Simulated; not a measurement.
C2H7NSn, SMILES C=[N][SnH2][CH3], a ladder of methods at one geometry

Program: an electronic-structure code, Python API.

Input file `c2h7nsn.xyz`:
```text
11

C    -0.02710    2.08980    0.65000
N    -0.30220    1.07540    1.32870
Sn    0.35440   -0.74950    0.69740
C    -0.35960   -1.18610   -1.22110
H     0.48370    2.07580   -0.30960
H    -0.44770    3.10860    0.98240
H     2.16040   -0.70800    0.60520
H    -0.06710   -1.96280    1.84970
H    -1.53680   -1.20410   -1.10840
H    -0.12160   -0.41230   -1.91600
H    -0.07100   -2.18390   -1.53770
```

Script `c2h7nsn_methods.py`:
```python
"""C2H7NSn at several levels of theory."""

import dft as az


def main() -> None:
    geometry = az.Crystal.molecule_from_extxyz("c2h7nsn.xyz")

    job = geometry.calculation().basis(gaussian="def2-SVP")

    methods = ["mp2", "ccsd", "ccsd_t"]
    reports = [job.correlation(m).run().report for m in methods]
    print(f"Hartree-Fock reference {reports[0]['reference_energy_ev'] / 27.211386246:.6f} Ha")
    best = reports[-1]["free_energy_ev"] - reports[-1]["reference_energy_ev"]
    for method, each in zip(methods, reports):
        gained = each["free_energy_ev"] - each["reference_energy_ev"]
        print(f"{method:8s} total {each['free_energy_ev'] / 27.211386246:.6f} Ha  correlation {gained:9.4f} eV  ({100 * gained / best:.1f} % of the last)")


if __name__ == "__main__":
    main()
```

```console
$ python c2h7nsn_methods.py
Hartree-Fock reference -347.436683 Ha
mp2      total -347.997996 Ha  correlation  -15.2741 eV  (88.8 % of the last)
ccsd     total -348.048269 Ha  correlation  -16.6421 eV  (96.8 % of the last)
ccsd_t   total -348.068698 Ha  correlation  -17.1980 eV  (100.0 % of the last)
```

Reading the output:
- Total energies depend on the basis set; only differences at equal settings carry meaning.
- The geometry is a force-field or estimated start, not a minimum of this method, and the basis set is short of its limit. A lower total doesn't mark the better method: functionals have no common bound, and MP2 and coupled cluster aren't variational.
- def2 sets replace the cores of elements past krypton by effective core potentials.
- Inner cores stay frozen; a filled d shell under the valence of the heavier atoms is correlated with it.
- Hardware and time: 43 s on 1 thread of Arm Neoverse V1 (shared host), peak memory 0.57 GiB.
